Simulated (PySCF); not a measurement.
# RuN₄H₁₂ (+3): ligand-field states, part 2 of 2

PySCF 2.14.0. Atoms count from 0. The steps go on from the part before.

### 6 Ligand-field states: state-averaged CASSCF (bond length × 1.08)

The job: settings as JSON, then the geometry in Å.

```
{"job": {"kind": "lf", "basis": {"metal": "x2c-TZVPall", "ligand": "x2c-SVPall"}, "nevpt": true, "reuse": true}, "charge": 3, "metal": "Ru", "open_shell": "d5"}
Ru     0.000000     0.000000     0.000000
N      1.240841     1.240841     1.240842
H      1.081486     1.081486     2.235634
H      2.235634     1.081487     1.081487
H      1.081487     2.235634     1.081487
N     -1.240841    -1.240841     1.240842
H     -1.081486    -1.081486     2.235634
H     -2.235634    -1.081487     1.081487
H     -1.081487    -2.235634     1.081487
N     -1.240841     1.240841    -1.240842
H     -1.081486     1.081486    -2.235634
H     -2.235634     1.081487    -1.081487
H     -1.081487     2.235634    -1.081487
N      1.240841    -1.240841    -1.240842
H      1.081486    -1.081486    -2.235634
H      2.235634    -1.081487    -1.081487
H      1.081487    -2.235634    -1.081487
```

Method: state-averaged CASSCF of the metal d shell, SC-NEVPT2 on the averaged canonical orbitals, state-interaction spin-orbit coupling.

Log:

```text
basis functions 179, electrons 81, active (5e, 5o)
start from the orbitals of the previous structure
stage 1: DIIS on the effective Fock matrix, level shift 0.30
cycle   1  E = -4750.9066963124  dE = -4.751e+03  max|g| = 2.306e+00
cycle   2  E = -4751.5630144258  dE = -6.563e-01  max|g| = 1.877e-01
cycle   3  E = -4751.5922505023  dE = -2.924e-02  max|g| = 4.814e-02
cycle   4  E = -4751.5952495294  dE = -2.999e-03  max|g| = 1.517e-02
cycle   5  E = -4751.5956299683  dE = -3.804e-04  max|g| = 8.963e-03
cycle   6  E = -4751.5957298892  dE = -9.992e-05  max|g| = 5.057e-03
cycle   7  E = -4751.5957494548  dE = -1.957e-05  max|g| = 2.535e-03
cycle   8  E = -4751.5957537088  dE = -4.254e-06  max|g| = 1.438e-03
cycle   9  E = -4751.5957547342  dE = -1.025e-06  max|g| = 8.382e-04
cycle  10  E = -4751.5957550067  dE = -2.725e-07  max|g| = 4.369e-04
cycle  11  E = -4751.5957550776  dE = -7.097e-08  max|g| = 2.251e-04
cycle  12  E = -4751.5957550996  dE = -2.193e-08  max|g| = 1.097e-04
cycle  13  E = -4751.5957551043  dE = -4.768e-09  max|g| = 5.161e-05
cycle  14  E = -4751.5957551053  dE = -1.024e-09  max|g| = 2.494e-05
cycle  15  E = -4751.5957551056  dE = -2.665e-10  max|g| = 1.175e-05
cycle  16  E = -4751.5957551057  dE = -8.095e-11  max|g| = 5.390e-06
converged average energy = -4751.5957551057

 mult deg   label        CASSCF/cm-1   NEVPT2/cm-1
   6   1   6A1                 0.0           0.0
   2   3   2T2             14286.7        1379.0
   4   3   4T1             12694.3        5710.0
   4   3   4T2             16403.5        9555.1
   2   1   2A2             20666.7       12794.7
   2   3   2T1             22860.0       15115.1
   2   2   2E              23914.4       15667.9
   2   3   2T2             24900.1       16478.9
   4   3   4T2             22250.2       17642.5
   4   1   4A1             21415.5       18907.0
   4   2   4E              22822.5       19417.4
   2   3   2T1             30224.3       20955.5
   4   2   4E              28104.6       23708.1
   2   1   2A1             30166.4       23848.6
   2   3   2T2             31102.1       24657.2
   2   2   2E              32565.9       26226.6
   2   1   2A1             33191.9       26403.7
   2   3   2T2             33997.4       26468.0
   4   3   4T1             31367.5       26555.9
   2   3   2T2             37340.2       30937.1
   2   2   2E              39062.8       31699.8
   2   3   2T1             38967.4       33139.3
   2   3   2T1             39204.2       33607.3
   4   1   4A2             39401.0       34043.8
   2   1   2A2             41352.7       35732.1
   2   3   2T1             44332.5       37394.7
   2   1   2A1             45407.9       37499.9
   4   3   4T1             40221.3       37818.7
   2   2   2E              44682.6       37910.9
   2   3   2T2             46380.1       41021.7
   4   3   4T2             44986.9       42266.1
   2   1   2A2             47910.5       44217.8
   2   2   2E              52630.7       45820.9
   2   3   2T1             48991.2       46716.9
   2   2   2E              58322.1       48909.8
   2   3   2T2             55911.3       49199.5
   2   3   2T1             58922.0       50449.9
   2   3   2T2             57608.0       54492.8
   2   1   2A1             61695.7       55027.6
   2   3   2T2             62704.1       55426.2
   2   3   2T1             70093.6       58838.2
   2   2   2E              78347.3       66788.3
   2   3   2T2             79763.9       70020.8

spin-orbit levels / cm-1
      0.00  x4  6A1 0.88 4T1 0.06 2T2 0.06
      3.88  x2  6A1 0.91 4T1 0.06
    988.30  x4  2T2 0.88 6A1 0.08
   2053.65  x2  2T2 0.85 4T1 0.08 6A1 0.05
   5937.51  x2  4T1 0.99
   5992.39  x4  4T1 0.98
   6582.83  x4  4T1 0.90 2T2 0.04 6A1 0.04
   6891.40  x2  4T1 0.85 2T2 0.11 6A1 0.04
   9689.97  x2  4T2 0.99
   9704.25  x4  4T2 0.98
  10002.31  x4  4T2 0.98
  10006.07  x2  4T2 0.94 2A2 0.05
  13103.91  x2  2A2 0.87 4T2 0.07 4T2 0.04
  14916.98  x2  2T1 0.96
  15233.88  x4  2T1 0.78 2E 0.12 4A1 0.04
  15967.65  x4  2E 0.79 2T1 0.12 4T2 0.06
  16460.97  x2  2T2 0.89 4E 0.09
  16716.46  x4  2T2 0.90 4E 0.06
  17600.71  x2  4T2 0.91 2A2 0.06
  17715.22  x4  4T2 0.96
```

It took 12 s on 1 thread of Arm Neoverse V2, shared host; peak memory 0.46 GiB.

Warnings kept with the result: strongly covalent, metal-shell active space is small for this complex.

From this job:

```csv
quantity,value
spin-orbit constant ζ,931 cm⁻¹
```

Powder susceptibility:

```csv
T (K),χT (cm³ K/mol),μ(eff)
2,3.285,5.12
20,3.900,5.58
100,3.937,5.61
300,3.956,5.62
```

### 7 The runs side by side

From the NEVPT2 states (cm⁻¹; the spread is that of the fitted one-electron ligand-field levels):

```csv
step,setting,ground state,next state,orbital spread,Racah B,ζ,"μ(eff), 300 K"
2,as given,2T2,6A1 at 8253,17813,593,854,1.34
3,bond length × 0.92,2T2,4T1 at 15433,23565,522,727,1.64
4,bond length × 0.96,2T2,4T1 at 11952,20395,572,799,1.44
5,bond length × 1.04,2T2,6A1 at 3044,15530,616,897,1.34
6,bond length × 1.08,6A1,2T2 at 1379,13765,635,931,5.62
```

### 8 Results

This closing draws on all 2 parts.

| quantity | value |
| --- | --- |
| spin-orbit constant ζ (step 2, state-averaged CASSCF) | 854 cm⁻¹ |
| ground multiplicity, μ(eff) at 300 K (step 2, 4 donors at 1.99 Å) | 2, 1.34 μB |
| ground multiplicity, μ(eff) at 300 K (step 3, 4 donors at 1.83 Å) | 2, 1.64 μB |
| ground multiplicity, μ(eff) at 300 K (step 4, 4 donors at 1.91 Å) | 2, 1.44 μB |
| ground multiplicity, μ(eff) at 300 K (step 5, 4 donors at 2.07 Å) | 2, 1.34 μB |
| ground multiplicity, μ(eff) at 300 K (step 6, 4 donors at 2.15 Å) | 6, 5.62 μB |

In step 2 the ground spin is not settled: NEVPT2 puts multiplicity 2 lowest, 8253 cm⁻¹ below multiplicity 6, and CASSCF favours 6. In step 2, χT goes from 0.04 at 2 K to 0.22 cm³ K/mol at 300 K, as higher levels fill or mix in. In step 5 the ground spin is not settled: NEVPT2 puts multiplicity 2 lowest, 3044 cm⁻¹ below multiplicity 6, and CASSCF favours 6. In step 6 the ground spin is not settled: NEVPT2 puts multiplicity 6 lowest, 1379 cm⁻¹ below multiplicity 2, within the method's error. The spread of the ligand-field levels runs from 13765 cm⁻¹ (bond length × 1.08) to 23565 cm⁻¹ (bond length × 0.92); μ(eff) at 300 K: 1.34 to 5.62 μB; the ground multiplicity changes (2, 6). The bonding is strongly covalent, and an active space of the metal's shell alone is small for it, so these values are rough.
